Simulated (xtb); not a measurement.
# CH4FSSi− (SMILES CS[SiH-]F) at 3 levels

We compute a comparison of 3 runs (GFN2-xTB, GFN0-xTB, GFN1-xTB) of CH4FSSi−. 

The results are computed with xtb 6.7.1.

8 further runs of the same task are left out: 2 that didn't finish, 6 set aside as unsound or not needed.

## (1) The system as given

CH4FSSi−: 8 atoms, total charge -1, spin state singlet. SMILES: `CS[SiH-]F`. The coordinates come from a GFN2-xTB relaxation. This is one conformer, not always the lowest.

Bond lengths: C1–S2 1.808 Å, S2–Si3 2.249 Å, Si3–F4 1.695 Å, C1–H5 1.091 Å, C1–H6 1.091 Å, C1–H7 1.091 Å, Si3–H8 1.485 Å. Angles: C1–S2–Si3 93.8°, S2–Si3–F4 101.2°, S2–C1–H5 109.4°, S2–C1–H6 109.6°, S2–C1–H7 108.9°, S2–Si3–H8 94.1°, F4–Si3–H8 94.6°, H5–C1–H6 109.1°, H5–C1–H7 109.4°, H6–C1–H7 110.4°.

## (2) Energy and forces at GFN2-xTB (run 1)

Contents of input.inp:

```
$chrg -1
$spin 0
$end
```

Contents of geom.xyz:

```xyz
8
CH4FSSi
C      0.73893000     1.04824000    -0.42703000
S      0.55701000     0.05897000     1.07493000
Si    -1.34752000    -0.91694000     0.38280000
F     -0.74222000    -2.23901000    -0.48734000
H      0.99106000     0.39508000    -1.26363000
H     -0.19970000     1.56087000    -0.64354000
H      1.54143000     1.77211000    -0.27852000
H     -1.53899000    -1.67933000     1.64232000
```

Command:

```bash
$ xtb geom.xyz --grad --json --gfn 2 --input input.inp | tee out.txt
```

The log of the run:

```text
* xtb version 6.7.1
[...]
          :  # basis functions                  32          :
[...]
          :  # electrons                        26          :
[...]
          :  Hamiltonian                  GFN2-xTB          :
[...]
          :  net charge                         -1          :
          :  unpaired electrons                  0          :
[...]
   *** convergence criteria satisfied after 13 iterations ***
[...]
         ::                     SUMMARY                     ::
         :::::::::::::::::::::::::::::::::::::::::::::::::::::
         :: total energy             -14.126863524301 Eh    ::
         :: gradient norm              0.000401403818 Eh/a0 ::
         :: HOMO-LUMO gap              3.298218487462 eV    ::
         ::.................................................::
         :: SCC energy               -14.201836958127 Eh    ::
         :: -> isotropic ES            0.144942010485 Eh    ::
         :: -> anisotropic ES         -0.012357918308 Eh    ::
         :: -> anisotropic XC         -0.007352409406 Eh    ::
         :: -> dispersion             -0.005937430029 Eh    ::
         :: repulsion energy           0.074973433826 Eh    ::
         :: add. restraining           0.000000000000 Eh    ::
         :: total charge              -1.000000000000 e     ::
         :::::::::::::::::::::::::::::::::::::::::::::::::::::
[...]
        13        2.0000           -0.1172436              -3.1904 (HOMO)
        14                          0.0039637               0.1079 (LUMO)
[...]
     #   Z          covCN         q      C6AA      α(0)
     1   6 C        3.747     0.015    20.382     6.440
     2  16 S        1.830    -0.679   172.694    22.119
     3  14 Si       2.478     0.307   184.525    29.729
     4   9 F        0.702    -0.404    13.580     4.351
     5   1 H        0.925    -0.011     3.262     2.824
     6   1 H        0.924    -0.007     3.183     2.790
     7   1 H        0.925    -0.018     3.394     2.881
     8   1 H        0.912    -0.203    11.069     5.204
[...]
molecular dipole:
                 x           y           z       tot (Debye)
 q only:       -0.389       1.686      -1.383
   full:        0.507       1.533      -1.353       5.355
molecular quadrupole (traceless):
[...]
          | TOTAL ENERGY              -14.126863524301 Eh   |
          | GRADIENT NORM               0.000401403818 Eh/α |
          | HOMO-LUMO GAP               3.298218487462 eV   |
           -------------------------------------------------
[...]
```

Standard error:

```text
normal termination of xtb
```

Wall time 0.042 s (1 thread of Intel Xeon 6975P-C (Granite Rapids), shared host).

## (3) Energy and forces at GFN0-xTB (run 2)

Changes to geom.xyz since step 2:

```diff
@@ -1,3 +1,3 @@
 8
-CH4FSSi
+
 C      0.73893000     1.04824000    -0.42703000
```

Command:

```bash
$ xtb --grad -c -1 --gfn0 -- geom.xyz > geom.out
```

The log of the run:

```text
* xtb version 6.7.1
[...]
[WARNING] Please study the warnings concerning your input carefully
-1- prog_main_parseArguments: The use of '--gfn0' is discouraged, please use '--gfn 0' next time
########################################################################
[...]
          :  # basis functions                  36          :
[...]
          :  # electrons                        26          :
[...]
 Zeroth order Hamiltonian       ...        0 min,  0.000 sec ( 12.453%)
[...]
         ::                     SUMMARY                     ::
         :::::::::::::::::::::::::::::::::::::::::::::::::::::
         :: total energy             -14.696532493255 Eh    ::
         :: gradient norm              0.036766490637 Eh/a0 ::
         :: HOMO-LUMO gap              2.218347847191 eV    ::
         ::.................................................::
         :: H0 energy                -13.607204869710 Eh    ::
         :: repulsion energy           0.089493719708 Eh    ::
         :: electrostat energy        -1.176528366203 Eh    ::
         :: -> Gsolv                   0.000000000000 Eh    ::
         ::    -> Gsasa                0.000000000000 Eh    ::
         ::    -> Gshift               0.000000000000 Eh    ::
         :: dispersion energy         -0.002292977051 Eh    ::
         :: short-range corr.         -0.000000000000 Eh    ::
         :: add. restraining           0.000000000000 Eh    ::
         :: total charge              -1.000000000000 e     ::
         :::::::::::::::::::::::::::::::::::::::::::::::::::::
[...]
        13        2.0000           -0.3391093              -9.2276 (HOMO)
        14                         -0.2575865              -7.0093 (LUMO)
[...]
     #   Z          covCN         q      C6AA      α(0)
     1   6 C        3.747    -0.329    30.701     7.998
     2  16 S        1.830    -0.336   152.934    20.851
     3  14 Si       2.478     0.364   207.333    30.763
     4   9 F        0.702    -0.390    13.454     4.227
     5   1 H        0.925    -0.004     3.129     2.766
     6   1 H        0.924    -0.033     3.696     3.006
     7   1 H        0.925    -0.024     3.517     2.933
     8   1 H        0.912    -0.248    15.264     6.111
[...]
          | TOTAL ENERGY              -14.696532493255 Eh   |
          | GRADIENT NORM               0.036766490637 Eh/α |
          | HOMO-LUMO GAP               2.218347847191 eV   |
           -------------------------------------------------
[...]
```

Standard error:

```text
normal termination of xtb
```

Run time: 0.03 s. Hardware: 1 thread of Intel Xeon 6975P-C (Granite Rapids), shared host.

## (4) Energy and forces at GFN1-xTB (run 3)

Contents of .CHRG:

```
-1
```

Contents of .UHF:

```
0
```

geom.xyz is that of step 3.

Command:

```bash
$ xtb geom.xyz --gfn 1 --grad --json > xtb.out 2> xtb.err
```

The log of the run:

```text
* xtb version 6.7.1
[...]
          :  # basis functions                  36          :
[...]
          :  # electrons                        26          :
[...]
          :  Hamiltonian                  GFN1-xTB          :
[...]
          :  net charge                         -1          :
          :  unpaired electrons                  0          :
[...]
   *** convergence criteria satisfied after 11 iterations ***
[...]
         ::                     SUMMARY                     ::
         :::::::::::::::::::::::::::::::::::::::::::::::::::::
         :: total energy             -15.231621627354 Eh    ::
         :: gradient norm              0.029664029386 Eh/a0 ::
         :: HOMO-LUMO gap              3.851672476900 eV    ::
         ::.................................................::
         :: SCC energy               -15.304065569251 Eh    ::
         :: -> electrostatic           0.126880161642 Eh    ::
         :: repulsion energy           0.075115865170 Eh    ::
         :: dispersion energy         -0.002671923273 Eh    ::
         :: halogen bond corr.         0.000000000000 Eh    ::
         :: add. restraining           0.000000000000 Eh    ::
         :: total charge              -1.000000000000 e     ::
         :::::::::::::::::::::::::::::::::::::::::::::::::::::
[...]
        13        2.0000           -0.1502112              -4.0875 (HOMO)
        14                         -0.0086648              -0.2358 (LUMO)
[...]
     #   Z sym  total        # sym  WBO       # sym  WBO       # sym  WBO
 ---------------------------------------------------------------------------
     1   6 C    3.998 --     5 H    0.994     7 H    0.994     6 H    0.988
                             2 S    0.972
     2  16 S    2.179 --     3 Si   1.141     1 C    0.972
     3  14 Si   3.406 --     4 F    1.153     2 S    1.141     8 H    1.003
     4   9 F    1.189 --     3 Si   1.153
     5   1 H    1.030 --     1 C    0.994
     6   1 H    1.050 --     1 C    0.988
     7   1 H    1.029 --     1 C    0.994
     8   1 H    1.030 --     3 Si   1.003
 ---------------------------------------------------------------------------
[...]
          | TOTAL ENERGY              -15.231621627354 Eh   |
          | GRADIENT NORM               0.029664029386 Eh/α |
          | HOMO-LUMO GAP               3.851672476900 eV   |
           -------------------------------------------------
[...]
```

Standard error:

```text
normal termination of xtb
```

Run time: 0.033 s. Hardware: 1 thread of Intel Xeon 6975P-C (Granite Rapids), shared host.

## (5) All runs side by side

```
run     level  energy (Eh)  HOMO energy (eV)  LUMO energy (eV)  HOMO–LUMO gap (eV)  wall time
  1  GFN2-xTB   -14.126864             -3.19              0.11                3.30    0.042 s
  2  GFN0-xTB   -14.696532             -9.23             -7.01                2.22     0.03 s
  3  GFN1-xTB   -15.231622             -4.09             -0.24                3.85    0.033 s
```

## (6) Outcome

| quantity | value |
| --- | --- |
| run 3: total energy | -15.23162 Eh |
| run 3: HOMO energy | -4.09 eV |
| run 3: LUMO energy | -0.24 eV |
| run 3: HOMO–LUMO gap | 3.85 eV |
| run 3: dispersion energy | -7.02 kJ/mol |
| run 3: largest force on an atom | 1.099 eV/Å |

**Reading.** The HOMO–LUMO gap runs from 2.22 eV (GFN0-xTB) to 3.85 eV (GFN1-xTB). Force-field and semi-empirical energies have zeros of their own, so their totals don't compare. All runs together took 0.11 s, the longest 0.042 s.
